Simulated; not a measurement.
Program: an electronic-structure code.

input.yaml

```yaml
crystal:
  lattice:
    - [5.488, 0.0, 0.0]
    - [0.0, 5.488, 0.0]
    - [0.0, 0.0, 20.232]
  atoms:
    - { symbol: Mn, position: [0.0, 0.0, 0.0494267], spin: 4.06 }
    - { symbol: Se, position: [-0.00010618, -0.00112886, 0.17714436], spin: 0.06 }
    - { symbol: Mn, position: [0.5, 0.5, 0.0494267], spin: 4.04 }
    - { symbol: Se, position: [0.49959532, 0.49898023, 0.17791879] }
    - { symbol: Mn, position: [-0.00057021, 0.49793443, 0.17473444], spin: 3.9 }
    - { symbol: Se, position: [0.0, 0.5, 0.0494267] }
    - { symbol: Mn, position: [0.50013336, -0.00093558, 0.17569299], spin: 3.92 }
    - { symbol: Se, position: [0.5, 0.0, 0.0494267] }
    - { symbol: Mn, position: [-0.00017811, -4.554e-05, 0.30697371], spin: 3.99 }
    - { symbol: Se, position: [0.00330728, -0.0016439, 0.43391907] }
    - { symbol: Mn, position: [0.49883057, 0.49797294, 0.30350899], spin: 3.75 }
    - { symbol: Se, position: [0.50067001, 0.49816334, 0.42708953], spin: -0.06 }
    - { symbol: Mn, position: [0.00249131, 0.49791231, 0.42417521], spin: 4.0 }
    - { symbol: Se, position: [-0.00062091, 0.49900921, 0.30095395], spin: 0.07 }
    - { symbol: Mn, position: [0.50209025, -0.0023028, 0.43376607], spin: 3.49 }
    - { symbol: Se, position: [0.49986161, -0.00102248, 0.3063067] }
    - { symbol: S, position: [0.53237217, 0.99660516, 0.54460498] }
    - { symbol: H, position: [0.29013107, 0.98259662, 0.55830185] }
magnetization:
  spin_polarized: true
basis:
  ecutwfc: 420.0
kpoints:
  mp_grid: { grid: [2, 2, 1] }
hamiltonian:
  xc: pbesol
scf:
  occupations: { method: fermi_dirac, width: 0.05 }
  lower_state_search: "off"
neb:
  images: 5
  f_tol: 0.03
  initial_path: idpp
  max_iterations: 40
  optimiser: lbfgs
  spring: 1.0
  constraints: [{ sites: [0, 2, 5, 7] }]
  final_atoms:
    - { symbol: Mn, position: [0.0, 0.0, 0.04942665] }
    - { symbol: Se, position: [0.00015186, -0.00185254, 0.17885234] }
    - { symbol: Mn, position: [0.5, 0.5, 0.04942665] }
    - { symbol: Se, position: [0.50013046, 0.49841474, 0.17880662] }
    - { symbol: Mn, position: [0.00012941, 0.4969435, 0.17502621] }
    - { symbol: Se, position: [0.0, 0.5, 0.04942665] }
    - { symbol: Mn, position: [0.50035513, -0.00204038, 0.17596059] }
    - { symbol: Se, position: [0.5, 0.0, 0.04942665] }
    - { symbol: Mn, position: [0.00051144, -0.00036177, 0.30500813] }
    - { symbol: Se, position: [0.00028714, -0.00135888, 0.42795045] }
    - { symbol: Mn, position: [0.49998488, 0.49136943, 0.30572046] }
    - { symbol: Se, position: [0.50019411, 0.4931384, 0.42937692] }
    - { symbol: Mn, position: [0.00068118, 0.49318484, 0.42510519] }
    - { symbol: Se, position: [0.00021109, 0.4971892, 0.30213198] }
    - { symbol: Mn, position: [0.4998763, 0.00459403, 0.4346243] }
    - { symbol: Se, position: [0.50020778, -0.00287459, 0.30766967] }
    - { symbol: S, position: [0.50212489, 0.95235921, 0.53487366] }
    - { symbol: H, position: [-0.00048297, 0.49660325, 0.50339887] }
  order_check: true
```

Command:

```bash
$ dft run input.yaml --threads 4 --pin off --max-ram 10240MiB --backend cpu --events-out ev --progress --plain --runs-dir out
```

Q: What happens?

A: The input was rejected before any iteration.

```
Error: 4 input errors — fix all and re-run
  1. invalid value for `neb.final_atoms`: atom 0 component z is constrained but differs between the endpoints (Δ = -1.012e-6 Å) — what is held must be identical in both
  2. invalid value for `neb.final_atoms`: atom 2 component z is constrained but differs between the endpoints (Δ = -1.012e-6 Å) — what is held must be identical in both
  3. invalid value for `neb.final_atoms`: atom 5 component z is constrained but differs between the endpoints (Δ = -1.012e-6 Å) — what is held must be identical in both
  4. invalid value for `neb.final_atoms`: atom 7 component z is constrained but differs between the endpoints (Δ = -1.012e-6 Å) — what is held must be identical in both
```
